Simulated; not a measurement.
# Iron, dhcp under LDA: structure, energy and stiffness

Aim: take iron in the dhcp structure, relax it, solve it on a dense k-mesh, then scale the cell to 7 volumes from 88 to 112 % of the relaxed one and try a fit of the equation of state. The start is antiferromagnetic (alternate layers). The k-meshes are 14×14×4 for the relaxation; 20×20×6 for the dense run; 17×17×5 for the volumes.

Method: DFT LDA (PW92), plane waves (420 eV) with PAW, scalar-relativistic; PBE-made PAW files.

## (1) Starting point

The structure is hexagonal, space group P6_3/mmc (No. 194). The conventional cell has a = 2.554 Å, b = 2.554 Å, c = 8.341 Å, α = 90.00°, β = 90.00°, γ = 120.00°. Fe (site symmetry -3m) is surrounded by 12 Fe at 2.55 Å. Fe (site symmetry -6m2) is surrounded by 12 Fe at 2.55 Å.

Coordinates:

```
Fe
1.0
     2.55376    0.00000    0.00000
    -1.27688    2.21162    0.00000
     0.00000    0.00000    8.34057
Fe
4
Cartesian
  0.0000 0.0000 0.0000
  0.0000 0.0000 4.1703
  0.0000 1.4744 2.0851
  1.2769 0.7372 6.2554
```

The atoms start with moments of +2.5 ×2, -2.5 ×2 μB.

## (2) Geometry optimisation

Input file input.yaml:

```yaml
crystal:
  lattice:
    - [2.5537576109, 0.0, 0.0]
    - [-1.2768788055, 2.2116189662, 0.0]
    - [0.0, 0.0, 8.3405723573]
  atoms:
    - { symbol: Fe, position: [0.0, 0.0, 0.0], spin: 2.5 }
    - { symbol: Fe, position: [0.0, 0.0, 0.5], spin: 2.5 }
    - { symbol: Fe, position: [0.3333333333, 0.6666666667, 0.25], spin: -2.5 }
    - { symbol: Fe, position: [0.6666666667, 0.3333333333, 0.75], spin: -2.5 }
hamiltonian:
  xc: lda
  pseudopotentials:
    kind: paw
    paw:
      Fe: "pseudopotentials/Fe.paw"
basis:
  ecutwfc: 420
  fft_grid_basis: typed
kpoints:
  mp_grid: { grid: [14, 14, 4], shift: [0, 0, 0] }
magnetization:
  spin_polarized: true
scf:
  occupations: { method: fermi_dirac, width: 0.05 }
relax:
  max_steps: 60
  f_tol: 0.01
  cell: {}
```

Output:

```text
Warning: <dir> the record states the generating functional pbe (its physics header spells it `PBE`), which answers neither for hamiltonian.xc's functional nor for the lda family's — results may be inconsistent (PPs are generated against a specific XC)
Warning: RAYON_NUM_THREADS=2 ignored (pool sized by the plan → 2); use --threads N
Engine: dft, x86_64-unknown-linux-gnu
Pseudopotentials: kind: paw
Pseudopotential: Fe, paw, valence charge 16, recommended cutoff 420 eV (normal), <dir>
Functional definition: SPW92
  exchange = slater_x
  correlation = pw_c
Crystal: 4 atoms, lattice volume = 47.107 Å³
Basis set: ecut = 420 eV, 945 PW (Γ)
Bands: 45, of which v1, the nominal top of the filled ones, is band 32 counted from 1 (31 counted from 0)
Symmetry: 24 space group operations
Space group: P63/mmc (ITA 194), of the structure as read, at distance tolerance 3.6e-5 Å
Magnetic group: BNS 194.263 (UNI 1493), of the structure as read, at distance tolerance 3.6e-5 Å
k-points: 72 of 784
Non-local potential: Fe, projectors of the file, l = 0: 3, l = 1: 2, l = 2: 3, l = 3: 1
PAW form: soft (Blöchl's): semilocal exchange-correlation on the pseudo side does not see the compensation charge
PAW frozen core: Fe, regenerated for the run's functional, and the local potential with it (the file was generated under x = pbe(κ = 0.804, μ = 0.2195149727645171), c = pbe(β = 0.06672455060314922))
PAW one-centre angular grid: Fe, 590 points (default); XC on 64 Gauss nodes
Initial density: superposition of atomic densities (chi_scale 0.1, normalization cell)
Starting moments: Σ|m| = 10 μB on 4 of 4 sites
Starting magnetic order: compensated ferrimagnet; no operation exchanges its spin sublattices
Initial wavefunctions: pseudopotential atomic-orbital guess
Functional: x = slater, c = lda
SCF iter   1: F=—  HF=-17679.378208 eV  |F-HF|=—  |Δ(HF+E_count)|=         —  Δρ=8.01e-2 (↑8.01e-2 ↓7.49e-2)  dr2=6.76e0  dr2_m=1.95e-1  M=-0.098 μB ∫|m|=8.671 μB  β_m=0.30  ethr=3.10e-3  ⟨swp⟩=5.3  Hψ=21707  notcnv=0  defer=96
Mixer restart at iter 1: flushing history
preconditioner: auto → Kerker (q_TF=auto, 2.871 Å⁻¹)  [metal: Δε(μ)=0.004 eV  Ē_g=7.897 eV  σ=0.050 eV  W_gap=0.02  n_scr=12 (ndim 8)  ℏωp=30.6 eV  f_vac=0.000  D(μ)=6.21/eV (n_scr^D=78)]
spin=Collinear: Kerker preconditioning applied to the charge; magnetization (m = ρ↑ − ρ↓) channel mixes plain (no charge-response kernel on spin).
SCF iter   2: F=—  HF=-17676.997319 eV  |F-HF|=—  |Δ(HF+E_count)|=    2.38e0  Δρ=2.87e-2 (↑2.87e-2 ↓2.49e-2)  dr2=8.10e-1  dr2_m=5.05e-2  M=-0.089 μB ∫|m|=8.778 μB  β_m=0.37  ethr=3.10e-3  ⟨swp⟩=2.8  Hψ=11350  notcnv=0  defer=539
SCF iter   3: F=—  HF=-17677.585782 eV  |F-HF|=—  |Δ(HF+E_count)|=   5.88e-1  Δρ=9.00e-3 (↑9.00e-3 ↓8.71e-3)  dr2=2.10e-2  dr2_m=2.16e-2  M=-0.105 μB ∫|m|=8.650 μB  β_m=0.56  ethr=1.27e-3  ⟨swp⟩=2.0  Hψ=7714  notcnv=0  defer=527
SCF iter   4: F=—  HF=-17678.850443 eV  |F-HF|=—  |Δ(HF+E_count)|=         —  Δρ=8.00e-2 (↑8.00e-2 ↓7.20e-2)  dr2=7.11e-2  dr2_m=2.47e0  M=-0.936 μB ∫|m|=6.296 μB  β_m=1.00  ethr=3.28e-5  ⟨swp⟩=3.0  Hψ=13401  notcnv=0  defer=474
Mixer restart at iter 4: flushing history
SCF iter   5: F=—  HF=-17678.897246 eV  |F-HF|=—  |Δ(HF+E_count)|=   4.68e-2  Δρ=2.91e-2 (↑2.91e-2 ↓2.53e-2)  dr2=6.87e-1  dr2_m=7.89e-2  M=-0.909 μB ∫|m|=6.732 μB  β_m=0.56  ethr=7.81e-5  ⟨swp⟩=3.0  Hψ=13865  notcnv=0  defer=450
SCF iter   6: F=—  HF=-17678.901681 eV  |F-HF|=—  |Δ(HF+E_count)|=   4.43e-3  Δρ=2.97e-2 (↑2.97e-2 ↓2.21e-2)  dr2=5.19e-2  dr2_m=2.66e-1  M=-1.083 μB ∫|m|=5.783 μB  β_m=0.45  ethr=7.81e-5  ⟨swp⟩=3.0  Hψ=14839  notcnv=0  defer=417
SCF iter   7: F=—  HF=-17678.831969 eV  |F-HF|=—  |Δ(HF+E_count)|=   6.97e-2  Δρ=1.37e-2 (↑1.33e-2 ↓1.37e-2)  dr2=8.03e-3  dr2_m=7.66e-2  M=-1.082 μB ∫|m|=5.924 μB  β_m=0.06  ethr=7.81e-5  ⟨swp⟩=2.5  Hψ=12004  notcnv=0  defer=414
SCF iter   8: F=—  HF=-17678.824925 eV  |F-HF|=—  |Δ(HF+E_count)|=   7.04e-3  Δρ=1.13e-2 (↑9.08e-3 ↓1.13e-2)  dr2=2.00e-2  dr2_m=4.00e-2  M=-1.107 μB ∫|m|=5.954 μB  β_m=0.15  ethr=1.26e-5  ⟨swp⟩=2.0  Hψ=10009  notcnv=0  defer=414
SCF iter   9: F=—  HF=-17678.823346 eV  |F-HF|=—  |Δ(HF+E_count)|=   1.58e-3  Δρ=5.17e-3 (↑5.17e-3 ↓5.16e-3)  dr2=1.04e-2  dr2_m=8.42e-3  M=-1.178 μB ∫|m|=5.807 μB  β_m=0.33  ethr=1.26e-5  ⟨swp⟩=1.9  Hψ=8453  notcnv=0  defer=414
SCF iter  10: F=—  HF=-17678.829395 eV  |F-HF|=—  |Δ(HF+E_count)|=   6.05e-3  Δρ=1.34e-3 (↑1.34e-3 ↓1.05e-3)  dr2=2.10e-4  dr2_m=4.95e-4  M=-1.238 μB ∫|m|=5.522 μB  β_m=0.66  ethr=1.26e-5  ⟨swp⟩=2.1  Hψ=10766  notcnv=0  defer=414
SCF iter  11: F=—  HF=-17678.829385 eV  |F-HF|=—  |Δ(HF+E_count)|=   9.68e-6  Δρ=1.40e-3 (↑9.82e-4 ↓1.40e-3)  dr2=1.46e-4  dr2_m=5.71e-4  M=-1.219 μB ∫|m|=5.520 μB  β_m=0.83  ethr=3.29e-7  ⟨swp⟩=2.5  Hψ=10622  notcnv=0  defer=410
SCF iter  12: F=—  HF=-17678.829348 eV  |F-HF|=—  |Δ(HF+E_count)|=   3.68e-5  Δρ=1.00e-3 (↑5.55e-4 ↓1.00e-3)  dr2=1.27e-4  dr2_m=2.32e-4  M=-1.209 μB ∫|m|=5.513 μB  β_m=0.91  ethr=2.28e-7  ⟨swp⟩=1.5  Hψ=7363  notcnv=0  defer=410
SCF iter  13: F=—  HF=-17678.829309 eV  |F-HF|=—  |Δ(HF+E_count)|=   3.95e-5  Δρ=3.99e-4 (↑3.99e-4 ↓2.43e-4)  dr2=9.22e-6  dr2_m=4.38e-5  M=-1.204 μB ∫|m|=5.527 μB  β_m=0.96  ethr=1.98e-7  ⟨swp⟩=2.0  Hψ=8854  notcnv=0  defer=410
SCF iter  14: F=—  HF=-17678.829307 eV  |F-HF|=—  |Δ(HF+E_count)|=   1.14e-6  Δρ=7.32e-5 (↑5.94e-5 ↓7.32e-5)  dr2=9.20e-6  dr2_m=3.27e-7  M=-1.202 μB ∫|m|=5.533 μB  β_m=0.98  ethr=1.44e-8  ⟨swp⟩=1.5  Hψ=8095  notcnv=0  defer=410
SCF iter  15: F=—  HF=-17678.829306 eV  |F-HF|=—  |Δ(HF+E_count)|=   1.03e-6  Δρ=5.09e-5 (↑4.07e-5 ↓5.09e-5)  dr2=2.76e-6  dr2_m=2.07e-8  M=-1.202 μB ∫|m|=5.534 μB  β_m=0.99  ethr=1.44e-8  ⟨swp⟩=2.1  Hψ=7997  notcnv=0  defer=410
SCF iter  16: F=—  HF=-17678.829307 eV  |F-HF|=—  |Δ(HF+E_count)|=   2.83e-7  Δρ=3.31e-5 (↑2.36e-5 ↓3.31e-5)  dr2=1.40e-6  dr2_m=1.29e-8  M=-1.201 μB ∫|m|=5.533 μB  β_m=0.96  ethr=4.31e-9  ⟨swp⟩=1.9  Hψ=7954  notcnv=0  defer=410
SCF iter  17: F=—  HF=-17678.829307 eV  |F-HF|=—  |Δ(HF+E_count)|=   2.84e-8  Δρ=9.29e-6 (↑6.41e-6 ↓9.29e-6)  dr2=5.76e-9  dr2_m=2.60e-8  M=-1.201 μB ∫|m|=5.532 μB  β_m=0.98  ethr=2.18e-9  ⟨swp⟩=2.2  Hψ=8194  notcnv=0  defer=410
SCF iter  18: F=—  HF=-17678.829307 eV  |F-HF|=—  |Δ(HF+E_count)|=  6.62e-10  Δρ=3.62e-6 (↑3.62e-6 ↓2.25e-6)  dr2=1.43e-8  dr2_m=3.00e-10  M=-1.201 μB ∫|m|=5.533 μB  β_m=0.83  ethr=9.00e-12  ⟨swp⟩=2.1  Hψ=10353  notcnv=0  defer=410
SCF iter  19: F=-17678.829307 eV  HF=-17678.829307 eV  |F-HF|=1.47e-9  |Δ(HF+E_count)|=   2.24e-9  Δρ=1.07e-6 (↑6.86e-7 ↓1.07e-6)  dr2=1.54e-9  dr2_m=1.92e-11  M=-1.201 μB ∫|m|=5.533 μB  ethr=9.00e-12  ⟨swp⟩=2.1  Hψ=17825  notcnv=0
SCF 1 converged in 19 iterations: F = -17678.829307 eV  dr2 = 1.54e-9
relax step   1: F+E_penalty+E_count = -17678.82930664 eV  Δ(F+E_penalty+E_count) = +0.000e0 eV  max|allowed force component| = 1.041e-17 eV/Å  Δτ_max = 0.0000 Å  P = -35.762 GPa  Ω = 47.107 Å³  (19 SCF iters, dr2 threshold 1.00e-7 eV, accepted)
[... from here on, the SCF cycles and remarks between the steps are left out ...]
relax step   2: F+E_penalty+E_count = -17679.93574596 eV  Δ(F+E_penalty+E_count) = -1.106e0 eV  max|allowed force component| = 4.510e-17 eV/Å  Δτ_max = 0.0000 Å  P = -21.612 GPa  Ω = 41.459 Å³  energy of the carried Pulay correction = +7.508e-3 eV  (14 SCF iters, dr2 threshold 4.00e-7 eV, accepted)
relax step   3: F+E_penalty+E_count = -17680.14661182 eV  Δ(F+E_penalty+E_count) = -2.109e-1 eV  max|allowed force component| = 1.156e-17 eV/Å  Δτ_max = 0.0000 Å  P = +10.542 GPa  Ω = 37.288 Å³  energy of the carried Pulay correction = +1.367e-2 eV  (17 SCF iters, dr2 threshold 4.00e-7 eV, accepted)
relax step   4: F+E_penalty+E_count = -17680.17934517 eV  Δ(F+E_penalty+E_count) = -3.273e-2 eV  max|allowed force component| = 4.973e-17 eV/Å  Δτ_max = 0.0000 Å  P = -1.734 GPa  Ω = 38.563 Å³  energy of the carried Pulay correction = +1.172e-2 eV  (35 SCF iters, dr2 threshold 4.00e-7 eV, accepted)
relax step   5: F+E_penalty+E_count = -17680.18093211 eV  Δ(F+E_penalty+E_count) = -1.587e-3 eV  max|allowed force component| = 3.585e-17 eV/Å  Δτ_max = 0.0000 Å  P = +0.110 GPa  Ω = 38.356 Å³  energy of the carried Pulay correction = +1.204e-2 eV  (17 SCF iters, dr2 threshold 4.00e-7 eV, accepted)
relax step   6: F+E_penalty+E_count = -17680.18092024 eV  Δ(F+E_penalty+E_count) = +1.187e-5 eV  max|allowed force component| = 2.544e-17 eV/Å  Δτ_max = 0.0000 Å  P = +0.005 GPa  Ω = 38.367 Å³  energy of the carried Pulay correction = +1.202e-2 eV  (13 SCF iters, dr2 threshold 5.38e-8 eV, accepted)
relax step   7: F+E_penalty+E_count = -17680.17573131 eV  Δ(F+E_penalty+E_count) = +5.189e-3 eV  max|allowed force component| = 3.007e-17 eV/Å  Δτ_max = 0.0000 Å  P = -0.170 GPa  Ω = 38.367 Å³  stress off target by 1.82e-1 GPa  SCF on the basis re-selected at this cell (its energy is not comparable with the rows above)  (21 SCF iters)
relax step   8: F+E_penalty+E_count = -17680.17577210 eV  Δ(F+E_penalty+E_count) = -4.078e-5 eV  max|allowed force component| = 3.238e-17 eV/Å  Δτ_max = 0.0000 Å  P = +0.000 GPa  Ω = 38.349 Å³  energy of the carried Pulay correction = +3.080e-5 eV  (11 SCF iters, dr2 threshold 8.32e-8 eV, accepted)
relax step   9: F+E_penalty+E_count = -17680.17572826 eV  Δ(F+E_penalty+E_count) = +4.384e-5 eV  max|allowed force component| = 2.776e-17 eV/Å  Δτ_max = 0.0000 Å  P = -0.002 GPa  Ω = 38.349 Å³  stress off target by 3.99e-3 GPa  SCF on the basis re-selected at this cell (its energy is not comparable with the rows above)  (13 SCF iters)
basis re-selected at this cell: Δ(F+E_penalty+E_count) = +4.384e-5 eV, ΔP = -0.002 GPa vs the last step (what re-selecting the basis moved, of the pressure what is left beyond the Pulay correction that the steps carried, after the strain that the cell walked since its last selection, with what the two solves' SCF thresholds leave and, on support functions, any second-order correction that the steps lacked; it is no measure of the basis error at this ecutwfc). This SCF's stress stands 3.99e-3 GPa from its target on what of the cell is left free (relax.cell.stress_tol is 5.00e-2 GPa) and its largest allowed force component is 2.78e-17 eV/Å (relax.f_tol is 1.00e-2 eV/Å): within both
SCF converged after 13 iterations
Magnetization: 0.0000 μB (32.0000 up, 32.0000 down)
Absolute magnetization: 0.0000 μB (∫|ρ↑−ρ↓|, with the PAW one-centre terms)
Spin contamination: 0.0000 ħ² per cell (⟨S²⟩ above its minimum at these occupations)
Per-site moments (μB) at R_I (Å): [(7.080754972385662e-9, 0.9789416710300325), (7.080755146539351e-9, 0.9789416710300335), (7.389653394784166e-8, 0.9789416710300335), (7.389653409852754e-8, 0.9789416710300325)]
Free energy (F): -17680.175728 eV
Harris-Foulkes:  -17680.175728 eV  (|F-HF|=1.82e-11)
Internal energy: -17680.119176 eV  (E = F + TS)
E sigma→0 (E₀):  -17680.147452 eV
Entropy (-TS):   -0.056552 eV (-14.138 meV/atom)
Fermi energy:    22.241618 eV
--- Per-component energies (eV) ---
  E_band       = -623.197481
  E_kinetic    = 1432.206075
  E_local      = -7411.982904  (includes V_loc(G=0)·N_el)
  E_nonlocal   = 868.736005
  E_hartree    = 3143.693765
  E_xc         = -478.864027
  E_vxc        = -619.905610  (∫ρ·V_xc dr)
  E_paw        = -5212.267936  (= ΣΔE_a)
  E_vpaw       = -1179.642364  (= ΣTr[D̂ρ^β])
  E_aug_tail   = 0.003799  (compensation charges beyond the density's cutoff)
  E_ewald      = -10023.250095
  E_core_change = 1.606143  (= ΣΔE_core)
  E_smearing   = -0.056552  (= −TS)
  E_closure    = 0.000000  (closes the sum)
  Σ components = -17680.175728   (vs F -17680.175728, Δ=0.00e0)
--- Forces (eV/Å), atoms counted from 1 ---
  atom   1  Fe     0.00000000     0.00000000    -0.00000000
  atom   2  Fe     0.00000000     0.00000000     0.00000000
  atom   3  Fe     0.00000000    -0.00000000     0.00000000
  atom   4  Fe    -0.00000000     0.00000000     0.00000000
  max |Σ_I F_I| component: 6.94e-18 eV/Å
--- Stress (GPa, compression-positive) ---
       -0.000278      -0.000000       0.000000
       -0.000000      -0.000278       0.000000
        0.000000       0.000000      -0.003988
  P = ⅓ Tr σ = -0.0015 GPa (-0.015 kbar)
--- Relaxed structure (7 steps of the walk, 7 accepted, 2 SCFs on fresh bases) ---
  F+E_penalty+E_count = -17680.17572826 eV   max|allowed force component| = 2.776e-17 eV/Å   (the final SCF, on the basis selected at the relaxed cell)
  cell:  # Å, volume = 38.3488 Å³
    - [2.396025983852375, 2.7084578371578483e-11, 0.0]
    - [-1.1980129919496432, 2.0750193701302178, 0.0]
    - [0.0, 0.0, 7.713254148119313]
  atoms:
    - { symbol: Fe, position: [6.082130259525856e-35, -2.109025856375592e-34, 1.8472880391251196e-34] }
    - { symbol: Fe, position: [8.904085702715248e-35, -1.927604277336896e-34, 0.5000000000000001] }
    - { symbol: Fe, position: [0.3333333333333334, 0.6666666666666669, 0.25000000000000006] }
    - { symbol: Fe, position: [0.6666666666666667, 0.3333333333333334, 0.7500000000000003] }
```

Run time: 2.1 min. Hardware: 2 threads of Intel Xeon Platinum 8375C at 2.90GHz (Ice Lake), shared host; peak memory 0.55 GiB.

The steps of the relaxation:

| step | energy change (meV/atom) | largest force (eV/Å) | pressure (GPa) | volume (Å³/atom) |
| --- | --- | --- | --- | --- |
| 1 | 0.00 | 0.0000 | -35.76 | 11.777 |
| 2 | -276.61 | 0.0000 | -21.61 | 10.365 |
| 3 | -329.33 | 0.0000 | 10.54 | 9.322 |
| 4 | -337.51 | 0.0000 | -1.73 | 9.641 |
| 5 | -337.91 | 0.0000 | 0.11 | 9.589 |
| 6 | -337.90 | 0.0000 | 0.00 | 9.592 |
| 7 | -336.61 | 0.0000 | -0.17 | 9.592 |
| 8 | -336.62 | 0.0000 | 0.00 | 9.587 |
| 9 | -336.61 | 0.0000 | 0.00 | 9.587 |

Steps that repeat a cell are solved on a basis chosen anew, so their changes of energy are no gain of the relaxation.

The cell of the run, before and after:

|  | before | after | change |
| --- | --- | --- | --- |
| a (Å) | 2.554 | 2.396 | -6.2 % |
| b (Å) | 2.554 | 2.396 | -6.2 % |
| c (Å) | 8.341 | 7.713 | -7.5 % |
| volume (Å³/atom) | 11.777 | 9.587 | -18.6 % |
| shortest distance (Å) | 2.554 | 2.373 | -7.1 % |
| space group (spins left aside) | P6_3/mmc | P6_3/mmc | same |

## (3) Single point on a dense mesh

Input file input.yaml:

```yaml
crystal:
  lattice:
    - [2.3960259839, 0.0, 0.0]
    - [-1.1980129919, 2.0750193701, 0.0]
    - [0.0, 0.0, 7.7132541481]
  atoms:
    - { symbol: Fe, position: [0.0, 1.0, 0.0], spin: 2.5 }
    - { symbol: Fe, position: [0.0, 1.0, 0.5], spin: 2.5 }
    - { symbol: Fe, position: [0.3333333333, 0.6666666667, 0.25], spin: -2.5 }
    - { symbol: Fe, position: [0.6666666667, 0.3333333333, 0.75], spin: -2.5 }
hamiltonian:
  xc: lda
  pseudopotentials:
    kind: paw
    paw:
      Fe: "pseudopotentials/Fe.paw"
basis:
  ecutwfc: 420
  fft_grid_basis: typed
kpoints:
  mp_grid: { grid: [20, 20, 6], shift: [0, 0, 0] }
magnetization:
  spin_polarized: true
scf:
  occupations: { method: fermi_dirac, width: 0.05 }
```

Output, shortened:

```text
Warning: <dir> the record states the generating functional pbe (its physics header spells it `PBE`), which answers neither for hamiltonian.xc's functional nor for the lda family's — results may be inconsistent (PPs are generated against a specific XC)
Warning: RAYON_NUM_THREADS=2 ignored (pool sized by the plan → 2); use --threads N
[...]
[... 3 set-up lines as earlier in the session ...]
[...]
Crystal: 4 atoms, lattice volume = 38.349 Å³
Basis set: ecut = 420 eV, 727 PW (Γ)
Bands: 45, of which v1, the nominal top of the filled ones, is band 32 counted from 1 (31 counted from 0)
[... 1 set-up line as earlier in the session ...]
Space group: P63/mmc (ITA 194), of the structure as read, at distance tolerance 3.4e-5 Å
Magnetic group: BNS 194.263 (UNI 1493), of the structure as read, at distance tolerance 3.4e-5 Å
k-points: 176 of 2400
[...]
Starting moments: Σ|m| = 10 μB on 4 of 4 sites
Starting magnetic order: compensated ferrimagnet; no operation exchanges its spin sublattices
[...]
the search or the solves at the SCF's close seem to have found levels that the self-consistency loop had missed (the run counts 1). By its estimate they hold under 1e-12 electrons; where the run keeps them, the occupations were computed again with them
WARN: the starting moments were not kept: the SCF closed with an absolute magnetisation of 3.4e-5 μB, where they sum to 10 μB in size (4 sites). That is at most 0.1 of that sum. Measured as dr2_m measures the in/out step, that magnetisation stands 6.3e-10 eV from none, at or under the [...]
SCF converged after 16 iterations
Magnetization: -0.0000 μB (32.0000 up, 32.0000 down)
Absolute magnetization: 0.0000 μB (∫|ρ↑−ρ↓|, with the PAW one-centre terms)
Spin contamination: 0.0000 ħ² per cell (⟨S²⟩ above its minimum at these occupations)
Per-site moments (μB) at R_I (Å): [(-5.203106750031614e-6, 0.9789416710282133), (-5.203106749989204e-6, 0.9789416710282133), (-1.1654533855310923e-5, 0.9789416710282133), (-1.1654533855395787e-5, 0.9789416710282133)]
Free energy (F): -17680.176701 eV
[...]
E sigma→0 (E₀):  -17680.149339 eV
Entropy (-TS):   -0.054723 eV (-13.681 meV/atom)
Fermi energy:    22.250049 eV
[...]
--- Band table (eV; the first three rows and the last of 352) ---
[...]
```

Wall time 78 s (2 threads of Intel Xeon Platinum 8375C at 2.90GHz (Ice Lake), shared host); peak memory 0.88 GiB.

## (4) Volume × 0.88

Changes to input.yaml since step 3:

```diff
@@ -2,5 +2,5 @@
   lattice:
-    - [2.3960259839, 0.0, 0.0]
-    - [-1.1980129919, 2.0750193701, 0.0]
-    - [0.0, 0.0, 7.7132541481]
+    - [2.2960732954, 0.0, 0.0]
+    - [-1.1480366477, 1.9884578028, 0.0]
+    - [0.0, 0.0, 7.3914878176]
   atoms:
@@ -20,3 +20,3 @@
 kpoints:
-  mp_grid: { grid: [20, 20, 6], shift: [0, 0, 0] }
+  mp_grid: { grid: [17, 17, 5], shift: [0, 0, 0] }
 magnetization:
@@ -25 +25,4 @@
   occupations: { method: fermi_dirac, width: 0.05 }
+  lower_state_search: "off"
+output:
+  stress: true
```

Output, shortened:

```text
Warning: <dir> the record states the generating functional pbe (its physics header spells it `PBE`), which answers neither for hamiltonian.xc's functional nor for the lda family's — results may be inconsistent (PPs are generated against a specific XC)
Warning: RAYON_NUM_THREADS=2 ignored (pool sized by the plan → 2); use --threads N
[...]
[... 3 set-up lines as earlier in the session ...]
[...]
Crystal: 4 atoms, lattice volume = 33.747 Å³
Basis set: ecut = 420 eV, 649 PW (Γ)
Bands: 45, of which v1, the nominal top of the filled ones, is band 32 counted from 1 (31 counted from 0)
[... 1 set-up line as earlier in the session ...]
Space group: P63/mmc (ITA 194), of the structure as read, at distance tolerance 3.2e-5 Å
Magnetic group: BNS 194.263 (UNI 1493), of the structure as read, at distance tolerance 3.2e-5 Å
k-points: 99 of 1445
[...]
Starting moments: Σ|m| = 10 μB on 4 of 4 sites
Starting magnetic order: compensated ferrimagnet; no operation exchanges its spin sublattices
[...]
SCF iter  25: F=-17679.422889 eV  HF=-17679.422889 eV  |F-HF|=6.95e-10  |Δ(HF+E_count)|=  7.20e-10  Δρ=1.19e-6 (↑7.72e-7 ↓1.19e-6)  dr2=6.92e-10  dr2_m=5.64e-11  M=0.000 μB ∫|m|=0.000 μB  ethr=4.06e-12  ⟨swp⟩=1.3  Hψ=18348  notcnv=0
WARN: the starting moments were not kept: the SCF closed with an absolute magnetisation of 2.9e-5 μB, where they sum to 10 μB in size (4 sites). That is at most 0.1 of that sum. Measured as dr2_m measures the in/out step, that magnetisation stands 3.9e-10 eV from none, at or under the [...]
SCF converged after 25 iterations
Magnetization: 0.0000 μB (32.0000 up, 32.0000 down)
Absolute magnetization: 0.0000 μB (∫|ρ↑−ρ↓|, with the PAW one-centre terms)
Spin contamination: 0.0000 ħ² per cell (⟨S²⟩ above its minimum at these occupations)
Per-site moments (μB) at R_I (Å): [(7.832829183650544e-6, 0.9381041122987731), (7.832829183643041e-6, 0.9381041122987729), (6.288871472586005e-6, 0.9381041122987731), (6.2888714725547734e-6, 0.9381041122987729)]
Free energy (F): -17679.422889 eV
[...]
E sigma→0 (E₀):  -17679.398777 eV
Entropy (-TS):   -0.048225 eV (-12.056 meV/atom)
Fermi energy:    25.868382 eV
[...]
--- Stress (GPa, compression-positive) ---
       58.790523       0.000000       0.000000
        0.000000      58.790523       0.000000
        0.000000       0.000000      59.469307
  P = ⅓ Tr σ = 59.0168 GPa (590.168 kbar)
```

It took 19 s on 2 threads of Intel Xeon Platinum 8375C at 2.90GHz (Ice Lake), shared host; peak memory 0.5 GiB.

(Part 1 of 2 ends here.)
